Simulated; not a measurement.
# Sb5Se: one candidate of a structure search, part 2 of 2

Aim: relax a trial structure of Sb5Se and see where it ends.

DFT PBE, scalar-relativistic, plane waves, PAW.

### Step 4. Relaxation on the finer mesh

The end of the coarse run is made exact in the group found at a tolerance of 0.06 Å and reduced to its primitive cell.

Input file input.yaml:

```yaml
crystal:
  lattice:
    - [6.3724485383, 0.0, 0.0]
    - [-3.1862242691, 5.5187023185, 0.0]
    - [0.0, 0.0, 5.3488669065]
  atoms:
    - { symbol: Sb, position: [0.5, 0.0, 0.5] }
    - { symbol: Sb, position: [0.0, 0.5, 0.5] }
    - { symbol: Sb, position: [0.5, 0.5, 0.5] }
    - { symbol: Sb, position: [0.3333333333, 0.6666666667, 0.0] }
    - { symbol: Sb, position: [0.6666666667, 0.3333333333, 0.0] }
    - { symbol: Se, position: [0.0, 0.0, 0.5] }
basis:
  ecutwfc: 420
kpoints:
  mp_grid: { grid: [6, 6, 8] }
hamiltonian:
  xc: pbe
scf:
  occupations: { method: gaussian, width: 0.1 }
output:
  forces: true
  stress: true
  eigenvalues: true
  write_density: true
  write_potential: true
  elf: true
  volumetric_format: npy
relax:
  adjacent_minimum: "off"
  f_tol: 0.01
  max_steps: 80
  cell: { stress_tol: 0.05 }
```

Command:

```
dft run input.yaml --threads 1 --pin off --max-ram 2560MiB --backend cpu --events-out ev --progress --plain --runs-dir out
```

Output:

```text
Warning: RAYON_NUM_THREADS=1 ignored (pool sized by the plan → 1); use --threads N
Engine: dft, x86_64-unknown-linux-gnu
Pseudopotentials: kind: paw
Pseudopotential: Sb, paw, valence charge 15, recommended cutoff 420 eV (normal), Sb.paw
Pseudopotential: Se, paw, valence charge 16, recommended cutoff 420 eV (normal), Se.paw
Functional definition: PBE
  parameter kappa = 0.804
  parameter beta = 0.06672455060314922
  exchange = pbe_x(kappa = kappa, mu = beta*pi^2/3)
  correlation = pbe_c(beta = beta)
Crystal: 6 atoms, lattice volume = 188.107 Å³
Basis set: ecut = 420 eV, 3665 PW (Γ), exchange–correlation on 90×90×72 points (8 copies of the dense FFT grid, shifted against one another)
Bands: 55, of which v1, the nominal top of the filled ones, is band 46 counted from 1 (45 counted from 0)
Symmetry: 24 space group operations
Space group: P6/mmm (ITA 191), of the structure as read, at distance tolerance 5.7e-5 Å
k-points: 35 of 288
Non-local potential: Sb, projectors of the file, l = 0: 2, l = 1: 2, l = 2: 2, l = 3: 2
Non-local potential: Se, projectors of the file, l = 0: 2, l = 1: 2, l = 2: 3, l = 3: 1
PAW form: soft (Blöchl's): semilocal exchange-correlation on the pseudo side does not see the compensation charge
PAW one-centre angular grid: Sb, 590 points (default); XC on 64 Gauss nodes
PAW one-centre angular grid: Se, 590 points (default); XC on 64 Gauss nodes
Initial density: superposition of atomic densities (neutral atoms: chi_scale 0, normalization atom), corrected by the library's trained network
Initial wavefunctions: pseudopotential atomic-orbital guess
Functional: x = pbe(κ = 0.804, μ = 0.2195149727645171), c = pbe(β = 0.06672455060314922)
SCF iter   1: F=—  HF=-37889.366937 eV  |F-HF|=—  |Δ(HF+E_count)|=         —  Δρ=3.38e-3  dr2=1.10e-1  ethr=1.77e-3  ⟨swp⟩=9.8  Hψ=8276  notcnv=0
preconditioner: auto → LDOS  [metal: Δε(μ)=0.004 eV  Ē_g=7.726 eV  σ=0.100 eV  W_gap=0.02  n_scr=46 (ndim 8)  ℏωp=15.1 eV  f_vac=0.087  D(μ)=6.87/eV (n_scr^D=58)  β→1.0]
SCF iter   2: F=—  HF=-37889.349925 eV  |F-HF|=—  |Δ(HF+E_count)|=   1.70e-2  Δρ=1.66e-3  dr2=1.55e-2  ethr=1.21e-4  ⟨swp⟩=1.5  Hψ=2657  notcnv=0  defer=21
SCF iter   3: F=—  HF=-37889.348234 eV  |F-HF|=—  |Δ(HF+E_count)|=   1.69e-3  Δρ=1.22e-3  dr2=2.06e-3  ethr=1.70e-5  ⟨swp⟩=2.0  Hψ=3269  notcnv=0  defer=21
SCF iter   4: F=—  HF=-37889.347013 eV  |F-HF|=—  |Δ(HF+E_count)|=   1.22e-3  Δρ=1.69e-4  dr2=1.37e-4  ethr=2.26e-6  ⟨swp⟩=2.0  Hψ=3264  notcnv=0  defer=21
SCF iter   5: F=—  HF=-37889.347012 eV  |F-HF|=—  |Δ(HF+E_count)|=   4.05e-7  Δρ=5.45e-5  dr2=1.08e-5  ethr=1.50e-7  ⟨swp⟩=2.0  Hψ=2118  notcnv=0  defer=21
SCF iter   6: F=—  HF=-37889.346971 eV  |F-HF|=—  |Δ(HF+E_count)|=   4.10e-5  Δρ=7.76e-6  dr2=1.72e-7  ethr=1.19e-8  ⟨swp⟩=2.2  Hψ=2552  notcnv=0  defer=21
SCF iter   7: F=-37889.346971 eV  HF=-37889.346971 eV  |F-HF|=3.54e-8  |Δ(HF+E_count)|=  7.79e-10  Δρ=2.66e-6  dr2=2.55e-8  ethr=1.10e-10  ⟨swp⟩=14.7  Hψ=14422  notcnv=0
SCF 1 converged in 7 iterations: F = -37889.346971 eV  dr2 = 2.55e-8
relax step   1: F+E_penalty+E_count = -37889.34697139 eV  Δ(F+E_penalty+E_count) = +0.000e0 eV  max|allowed force component| = 7.401e-17 eV/Å  Δτ_max = 0.0000 Å  P = -0.150 GPa  Ω = 188.107 Å³  (7 SCF iters, dr2 threshold 1.00e-7 eV, accepted)
Crystal: 6 atoms, lattice volume = 187.099 Å³
Basis set: ecut = 420 eV, 3689 PW (Γ), exchange–correlation on 90×90×72 points (8 copies of the dense FFT grid, shifted against one another)
Initial density: handed on by an earlier stage of this run
Initial wavefunctions: those handed on with the density
iter 1 solved again at ethr=3.29e-6 eV; its pass at ethr=3.10e-3 eV (dr2=2.99e-3 eV) is discarded
SCF iter   1: F=—  HF=-37889.372915 eV  |F-HF|=—  |Δ(HF+E_count)|=         —  Δρ=8.36e-4  dr2=3.05e-3  ethr=3.29e-6  ⟨swp⟩=2.1  Hψ=10680  notcnv=0
preconditioner: auto → LDOS  [metal: Δε(μ)=0.003 eV  Ē_g=7.737 eV  σ=0.100 eV  W_gap=0.02  n_scr=46 (ndim 8)  ℏωp=15.1 eV  f_vac=0.086  D(μ)=7.07/eV (n_scr^D=58)  β→1.0]
SCF iter   2: F=—  HF=-37889.372550 eV  |F-HF|=—  |Δ(HF+E_count)|=   3.65e-4  Δρ=2.35e-4  dr2=2.84e-4  ethr=3.29e-6  ⟨swp⟩=1.3  Hψ=1942  notcnv=0
SCF iter   3: F=—  HF=-37889.372504 eV  |F-HF|=—  |Δ(HF+E_count)|=   4.57e-5  Δρ=7.64e-5  dr2=3.47e-5  ethr=3.12e-7  ⟨swp⟩=2.0  Hψ=3441  notcnv=0
SCF iter   4: F=—  HF=-37889.372499 eV  |F-HF|=—  |Δ(HF+E_count)|=   4.99e-6  Δρ=2.30e-5  dr2=1.81e-6  ethr=3.81e-8  ⟨swp⟩=2.0  Hψ=3515  notcnv=0
SCF iter   5: F=—  HF=-37889.372498 eV  |F-HF|=—  |Δ(HF+E_count)|=   1.38e-6  Δρ=1.24e-5  dr2=9.53e-7  ethr=6.59e-10  ⟨swp⟩=11.6  Hψ=17153  notcnv=0
SCF iter   6: F=-37889.372498 eV  HF=-37889.372498 eV  |F-HF|=3.20e-8  |Δ(HF+E_count)|=   1.73e-7  Δρ=3.13e-6  dr2=3.94e-8  ethr=6.59e-10  ⟨swp⟩=9.1  Hψ=12531  notcnv=0
SCF 2 converged in 6 iterations: F = -37889.372498 eV  dr2 = 3.94e-8
relax step   2: F+E_penalty+E_count = -37889.37249754 eV  Δ(F+E_penalty+E_count) = -2.553e-2 eV  max|allowed force component| = 1.850e-17 eV/Å  Δτ_max = 0.0000 Å  P = +0.062 GPa  Ω = 187.099 Å³  energy of the carried Pulay correction = +1.608e-4 eV  (6 SCF iters, dr2 threshold 6.00e-7 eV, accepted)
Crystal: 6 atoms, lattice volume = 190.686 Å³
iter 1 solved again at ethr=2.18e-5 eV; its pass at ethr=3.10e-3 eV (dr2=1.98e-2 eV) is discarded
SCF iter   1: F=—  HF=-37889.461268 eV  |F-HF|=—  |Δ(HF+E_count)|=         —  Δρ=2.48e-3  dr2=1.99e-2  ethr=2.18e-5  ⟨swp⟩=2.1  Hψ=12690  notcnv=0
preconditioner: auto → LDOS  [metal: Δε(μ)=0.019 eV  Ē_g=7.707 eV  σ=0.100 eV  W_gap=0.10  n_scr=44 (ndim 8)  ℏωp=15.0 eV  f_vac=0.087  D(μ)=5.21/eV (n_scr^D=32)  β→1.0]
SCF iter   2: F=—  HF=-37889.459320 eV  |F-HF|=—  |Δ(HF+E_count)|=   1.95e-3  Δρ=5.54e-4  dr2=7.84e-4  ethr=2.18e-5  ⟨swp⟩=2.1  Hψ=2380  notcnv=0
SCF iter   3: F=—  HF=-37889.459569 eV  |F-HF|=—  |Δ(HF+E_count)|=   2.49e-4  Δρ=1.58e-4  dr2=4.05e-5  ethr=8.61e-7  ⟨swp⟩=2.0  Hψ=3529  notcnv=0
SCF iter   4: F=—  HF=-37889.459531 eV  |F-HF|=—  |Δ(HF+E_count)|=   3.83e-5  Δρ=5.86e-5  dr2=9.62e-6  ethr=4.45e-8  ⟨swp⟩=3.0  Hψ=3705  notcnv=0
SCF iter   5: F=—  HF=-37889.459529 eV  |F-HF|=—  |Δ(HF+E_count)|=   2.01e-6  Δρ=1.79e-5  dr2=7.28e-7  ethr=1.06e-8  ⟨swp⟩=2.0  Hψ=3516  notcnv=0
SCF iter   6: F=-37889.459529 eV  HF=-37889.459529 eV  |F-HF|=4.52e-9  |Δ(HF+E_count)|=   8.93e-8  Δρ=4.62e-6  dr2=3.31e-8  ethr=6.59e-10  ⟨swp⟩=12.8  Hψ=16314  notcnv=0
SCF 3 converged in 6 iterations: F = -37889.459529 eV  dr2 = 3.31e-8
relax step   3: F+E_penalty+E_count = -37889.45952894 eV  Δ(F+E_penalty+E_count) = -8.703e-2 eV  max|allowed force component| = 3.373e-18 eV/Å  Δτ_max = 0.0000 Å  P = -0.739 GPa  Ω = 190.686 Å³  energy of the carried Pulay correction = -5.311e-4 eV  (6 SCF iters, dr2 threshold 6.00e-7 eV, accepted)
[... 10 lines left out ...]
relax step   4: F+E_penalty+E_count = -37889.46095864 eV  Δ(F+E_penalty+E_count) = -1.430e-3 eV  max|allowed force component| = 1.253e-17 eV/Å  Δτ_max = 0.0000 Å  P = +1.146 GPa  Ω = 185.858 Å³  energy of the carried Pulay correction = +2.702e-4 eV  (5 SCF iters, dr2 threshold 6.00e-7 eV, accepted)
[... 10 lines left out ...]
relax step   5: F+E_penalty+E_count = -37889.49048590 eV  Δ(F+E_penalty+E_count) = -2.953e-2 eV  max|allowed force component| = 1.262e-17 eV/Å  Δτ_max = 0.0000 Å  P = -0.204 GPa  Ω = 189.438 Å³  energy of the carried Pulay correction = -3.373e-4 eV  (5 SCF iters, dr2 threshold 6.00e-7 eV, accepted)
[... 9 lines left out ...]
relax step   6: F+E_penalty+E_count = -37889.49153970 eV  Δ(F+E_penalty+E_count) = -1.054e-3 eV  max|allowed force component| = 3.469e-18 eV/Å  Δτ_max = 0.0000 Å  P = +0.079 GPa  Ω = 188.441 Å³  energy of the carried Pulay correction = -1.653e-4 eV  (4 SCF iters, dr2 threshold 4.05e-7 eV, accepted)
[... 8 lines left out ...]
relax step   7: F+E_penalty+E_count = -37889.49156994 eV  Δ(F+E_penalty+E_count) = -3.024e-5 eV  max|allowed force component| = 3.710e-18 eV/Å  Δτ_max = 0.0000 Å  P = -0.003 GPa  Ω = 188.810 Å³  energy of the carried Pulay correction = -2.307e-4 eV  (4 SCF iters, dr2 threshold 1.89e-8 eV, accepted)
Initial wavefunctions: pseudopotential atomic-orbital guess (no wavefunctions were taken with the density)
iter 1 solved again at ethr=6.23e-7 eV; its pass at ethr=3.10e-3 eV (dr2=5.67e-4 eV) is discarded
SCF iter   1: F=—  HF=-37889.489015 eV  |F-HF|=—  |Δ(HF+E_count)|=         —  Δρ=3.80e-4  dr2=6.96e-6  ethr=6.23e-7  ⟨swp⟩=3.0  Hψ=12374  notcnv=0
preconditioner: auto → LDOS  [metal: Δε(μ)=0.029 eV  Ē_g=7.786 eV  σ=0.100 eV  W_gap=0.16  n_scr=44 (ndim 8)  ℏωp=15.0 eV  f_vac=0.088  D(μ)=4.02/eV (n_scr^D=26)  β→1.0]
SCF iter   2: F=—  HF=-37889.491972 eV  |F-HF|=—  |Δ(HF+E_count)|=   2.96e-3  Δρ=8.48e-6  dr2=1.95e-7  ethr=7.65e-9  ⟨swp⟩=3.3  Hψ=3875  notcnv=0
SCF iter   3: F=—  HF=-37889.491972 eV  |F-HF|=—  |Δ(HF+E_count)|=   1.80e-7  Δρ=3.00e-6  dr2=1.65e-8  ethr=2.14e-10  ⟨swp⟩=2.0  Hψ=3354  notcnv=0
SCF iter   4: F=—  HF=-37889.491972 eV  |F-HF|=—  |Δ(HF+E_count)|=   3.26e-9  Δρ=1.52e-6  dr2=4.98e-9  ethr=1.81e-11  ⟨swp⟩=2.0  Hψ=3524  notcnv=0
SCF iter   5: F=-37889.491972 eV  HF=-37889.491972 eV  |F-HF|=2.18e-11  |Δ(HF+E_count)|=   1.66e-9  Δρ=1.50e-7  dr2=3.84e-11  ethr=1.00e-12  ⟨swp⟩=6.4  Hψ=11534  notcnv=0
SCF 8 converged in 5 iterations: F = -37889.491972 eV  dr2 = 3.84e-11
relax step   8: F+E_penalty+E_count = -37889.49197215 eV  Δ(F+E_penalty+E_count) = -4.022e-4 eV  max|allowed force component| = 3.373e-18 eV/Å  Δτ_max = 0.0000 Å  P = -0.007 GPa  Ω = 188.810 Å³  stress off target by 9.75e-3 GPa  SCF on the basis re-selected at this cell (its energy is not comparable with the rows above)  (5 SCF iters)
basis re-selected at this cell: Δ(F+E_penalty+E_count) = -4.022e-4 eV, ΔP = -0.004 GPa vs the last step (what re-selecting the basis moved, of the pressure what is left beyond the Pulay correction that the steps carried, after the strain that the cell walked since its last selection, with what the two solves' SCF thresholds leave and, on support functions, any second-order correction that the steps lacked; it is no measure of the basis error at this ecutwfc). This SCF's stress stands 9.75e-3 GPa from its target on what of the cell is left free (relax.cell.stress_tol is 5.00e-2 GPa) and its largest allowed force component is 3.37e-18 eV/Å (relax.f_tol is 1.00e-2 eV/Å): within both
SCF converged after 5 iterations
Free energy (F): -37889.491972 eV
Harris-Foulkes:  -37889.491972 eV  (|F-HF|=2.18e-11)
Internal energy: -37889.471885 eV  (E = F + TS)
E sigma→0 (E₀):  -37889.481928 eV
Entropy (-TS):   -0.020087 eV (-3.348 meV/atom)
Fermi energy:    8.305099 eV
--- Per-component energies (eV) ---
  E_band       = -1326.093396
  E_kinetic    = 1147.852901
  E_local      = -11184.719438  (includes V_loc(G=0)·N_el)
  E_nonlocal   = 1213.057657
  E_hartree    = 5160.744488
  E_xc         = -794.253308
  E_vxc        = -576.285678  (∫ρ·V_xc dr)
  E_paw        = -24784.782342  (= ΣΔE_a)
  E_vpaw       = -2247.487395  (= ΣTr[D̂ρ^β])
  E_aug_tail   = -0.000604  (compensation charges beyond the density's cutoff)
  E_ewald      = -8647.371239
  E_smearing   = -0.020087  (= −TS)
  E_closure    = 0.000000  (closes the sum)
  Σ components = -37889.491972   (vs F -37889.491972, Δ=0.00e0)
--- Forces (eV/Å), atoms counted from 1 ---
  atom   1  Sb    -0.00000000     0.00000000     0.00000000
  atom   2  Sb     0.00000000     0.00000000     0.00000000
  atom   3  Sb     0.00000000    -0.00000000     0.00000000
  atom   4  Sb    -0.00000000    -0.00000000     0.00000000
  atom   5  Sb    -0.00000000     0.00000000     0.00000000
  atom   6  Se     0.00000000    -0.00000000     0.00000000
  max |Σ_I F_I| component: 2.31e-18 eV/Å
--- Stress (GPa, compression-positive) ---
       -0.005342       0.000000       0.000000
        0.000000      -0.005342       0.000000
        0.000000       0.000000      -0.009751
  P = ⅓ Tr σ = -0.0068 GPa (-0.068 kbar)
--- Band table (eV; the first three rows and the last of 35) ---
  k-point 0: bands = ["-38.7341", "-38.7341", "-38.5789", "-38.5789", "-38.5273", "-20.9470", "-20.9350", "-20.9350", "-20.9238", "-20.9238", "-20.8993", "-20.8993", "-20.8964", "-20.8956", "-20.8847", "-20.8847", "-20.8833", "-20.8523", "-20.8454", "-20.8454", "-20.7208", "-20.7126", "-20.7126", "-20.7116", "-20.6658", "-20.6658", "-20.6642", "-20.6642", "-20.6601", "-20.6601", "-4.3400", "-2.8413", "-1.0254", "-0.3090", "-0.3090", "1.8356", "3.6371", "3.9365", "3.9365", "5.8065", "6.9689", "7.8207", "7.8207", "7.9304", "7.9583", "7.9583", "7.9654", "7.9654", "10.7396", "11.0856", "11.0856", "11.9054", "12.1645", "12.1645", "13.6885"]
  k-point 1: bands = ["-38.7341", "-38.7341", "-38.5789", "-38.5789", "-38.5273", "-20.9449", "-20.9347", "-20.9347", "-20.9189", "-20.9189", "-20.9020", "-20.9016", "-20.9016", "-20.8954", "-20.8849", "-20.8849", "-20.8833", "-20.8523", "-20.8461", "-20.8461", "-20.7151", "-20.7134", "-20.7090", "-20.7090", "-20.6700", "-20.6700", "-20.6650", "-20.6650", "-20.6609", "-20.6609", "-4.2720", "-2.8127", "-0.9363", "-0.2530", "-0.2530", "1.0168", "3.9876", "3.9876", "4.6168", "4.7565", "6.5055", "6.5055", "7.8348", "7.9764", "7.9764", "8.2040", "9.4598", "9.4598", "10.6963", "10.6963", "10.7648", "12.0432", "12.0432", "12.0852", "14.1842"]
  k-point 2: bands = ["-38.7341", "-38.7341", "-38.5789", "-38.5789", "-38.5273", "-20.9398", "-20.9342", "-20.9342", "-20.9143", "-20.9071", "-20.9071", "-20.9070", "-20.9070", "-20.8949", "-20.8840", "-20.8840", "-20.8833", "-20.8523", "-20.8473", "-20.8473", "-20.7181", "-20.7024", "-20.7004", "-20.7004", "-20.6843", "-20.6843", "-20.6673", "-20.6673", "-20.6601", "-20.6601", "-4.0913", "-2.7096", "-0.6848", "-0.1517", "-0.1054", "-0.1054", "3.5080", "4.1203", "4.1203", "5.3859", "5.3859", "6.2008", "7.6932", "7.9893", "7.9893", "9.9693", "9.9693", "9.9929", "10.8275", "11.1100", "11.1100", "12.0697", "12.0697", "12.5166", "13.1942"]
  k-point 34: bands = ["-38.7341", "-38.7341", "-38.5789", "-38.5789", "-38.5273", "-20.9265", "-20.9164", "-20.9164", "-20.9140", "-20.9040", "-20.9040", "-20.8968", "-20.8968", "-20.8959", "-20.8894", "-20.8894", "-20.8744", "-20.8744", "-20.8730", "-20.8550", "-20.7065", "-20.7035", "-20.7035", "-20.6983", "-20.6983", "-20.6913", "-20.6726", "-20.6650", "-20.6650", "-20.6577", "-3.3886", "-1.8855", "-1.8855", "-1.1447", "-1.1447", "0.1988", "4.0499", "4.8493", "4.8493", "6.1539", "6.1539", "7.0670", "7.0670", "7.3040", "7.3830", "9.0369", "9.1679", "9.1679", "9.2479", "11.4876", "11.4876", "11.8249", "12.1948", "12.1948", "14.3291"]
--- Relaxed structure (7 steps of the walk, 7 accepted, 1 SCFs on fresh bases) ---
  F+E_penalty+E_count = -37889.49197215 eV   max|allowed force component| = 3.373e-18 eV/Å   (the final SCF, on the basis selected at the relaxed cell)
  cell:  # Å, volume = 188.8096 Å³
    - [6.699069147196703, -3.034704536948623e-11, 0.0]
    - [-3.3495345735720705, 5.801564063196074, 0.0]
    - [0.0, 0.0, 4.85807785774202]
  atoms:
    - { symbol: Sb, position: [0.5, -4.0389678347315804e-28, 0.5] }
    - { symbol: Sb, position: [0.0, 0.5000000000000001, 0.5] }
    - { symbol: Sb, position: [0.5, 0.5000000000000001, 0.5] }
    - { symbol: Sb, position: [0.33333333333333337, 0.6666666666666669, 0.0] }
    - { symbol: Sb, position: [0.666666666666667, 0.33333333333333337, 0.0] }
    - { symbol: Se, position: [1.284492041479594e-34, 1.2117444227117807e-36, 0.5] }
```

Wall time 2.3 min (1 thread of Intel Xeon Platinum 8488C (Sapphire Rapids), shared host); peak memory 0.66 GiB.

Relaxation path:

| step | E - E(step 1) (eV/cell) | largest force component (eV/Å) | pressure (GPa) | volume (Å³) |
| --- | --- | --- | --- | --- |
| 1 | 0.0000 | 0.0000 | -0.15 | 188.11 |
| 2 | -0.0255 | 0.0000 | 0.06 | 187.10 |
| 3 | -0.1126 | 0.0000 | -0.74 | 190.69 |
| 4 | -0.1140 | 0.0000 | 1.15 | 185.86 |
| 5 | -0.1435 | 0.0000 | -0.20 | 189.44 |
| 6 | -0.1446 | 0.0000 | 0.08 | 188.44 |
| 7 | -0.1446 | 0.0000 | 0.00 | 188.81 |
| 8 | -0.1450 | 0.0000 | -0.01 | 188.81 |

Step 1 is the start. Step 8 repeats the geometry before it on a plane-wave basis chosen anew for that cell, so its energy need not be comparable with the rows above.

|  | before | after | change |
| --- | --- | --- | --- |
| a (Å) | 6.372 | 6.699 | +5.1 % |
| b (Å) | 6.372 | 6.699 | +5.1 % |
| c (Å) | 5.349 | 4.858 | -9.2 % |
| volume (Å³/atom) | 31.35 | 31.47 | +0.4 % |
| shortest distance (Å) | 3.186 | 3.105 | -2.6 % |
| space group (0.01 Å) | P6/mmm | P6/mmm | same |

Forces and stress were held to the start's 24 operations: a distortion of lower symmetry was not tested.

Density in a lattice plane of the grid's cell (edges 6.70 and 6.70 Å, at 0.500 of the third edge), which holds Sb and Se.

Ten even steps from ' ' (0.10 e/Å³) to '@' (41.50 e/Å³):
```
--..                ..::::..                ..--
                                                
                                                
                                                
                                                
                                                
                                                
                                                
::::..                ..::::..                ..
++--                  --++--                  --
::..                ..::::..                ..::
                                                
                                                
                                                
                                                
                                                
                                                
                                                
----..                ..::::..                ..
@@++..                --++--                ..++
```
Columns run along the first of these edges and rows up along the second, over one cell in 24 and 20 even steps from the bottom left corner. Atoms in the plane (fractional): Sb at (0.50, 1.00), Sb at (1.00, 0.50), Sb at (0.50, 0.50), Se at (0.00, 0.00).

ELF in the same plane.

Ten even steps from ' ' (0.00) to '@' (0.74):
```
==##@@@@**--==++==--      ..==++++--==##@@@@##==
@@@@@@##==--==++====::..::==++++----++%%@@@@@@%%
@@%%**--::--==++++======++++++--::::++##@@@@@@@@
**==--::----==++++++++++++==----::--==**##%%%%##
--==========----==================----====++====
++++++++++++==::::::--==++++++++++++==--::::--==
========++++==::::--==++++======++++==--::--++++
::::::==++++==::--++++==::::::====++==--==++++==
      --++++==--++++==..      --++++====++++==..
    ..==++++==++++==..      ..==++++==++++==..  
  ..==++++====++++--      ..==++++--==++++--    
::==++++==--==++====::::::==++++--::==++++==::::
==++++--::--==++++======++++==--::::==++++======
++==--::::--==++++++++++++==--::::::==++++++++++
--====++====----==================----==========
**##%%%%##**==--::----==++++++++++++==----::--==
@@@@@@@@@@##++::::--++++++======++++==--::--**%%
@@%%@@@@@@%%++----++++==::..::====++==--==##@@@@
====##@@@@##==--++++==..      --==++==--**@@@@##
..--%%@@%%++--==++==..      ..==++==--++%%@@%%--
```
Columns run along the first of these edges and rows up along the second, over one cell in 24 and 20 even steps from the bottom left corner. Atoms in the plane (fractional): Sb at (0.50, 1.00), Sb at (1.00, 0.50), Sb at (0.50, 0.50), Se at (0.00, 0.00).

Both are smooth fields of the valence electrons: close to the nuclei they are not physical.

Outside the cores ELF peaks at 0.88 beside Se, off the lines to its neighbours, 0.9 Å from Se; 0.55 beside Sb, off the lines to its neighbours, 1.3 Å from Sb; 0.50 on the Sb–Sb line, 1.3 Å from Sb.

### Step 5. Summary of results

This closing draws on all 2 parts. Changes of volume or cell count from the first structure of part 1.

| quantity | value |
| --- | --- |
| symmetry at the end (tolerance 0.05 Å) | space group P6/mmm (No. 191) |
| conventional cell | a = 6.699 Å, b = 6.699 Å, c = 4.858 Å, α = 90.00°, β = 90.00°, γ = 120.00° |
| volume | 31.47 Å³/atom |
| energy over the elements | +0.34 eV/atom |
| gap on the mesh | none (metal) |

**Reading.** The symmetry goes from space group P-3m1 (No. 164) to space group P6/mmm (No. 191), and the volume per atom shrinks by 2.4 % from the first guess. With a positive formation energy it can't be a ground state. No finished test with a distortion of lower symmetry is shown, so the end may be a saddle point. Spin-orbit coupling is left out for Sb. Spin polarisation is off in the runs that give these values; a magnetic solution could lie lower.
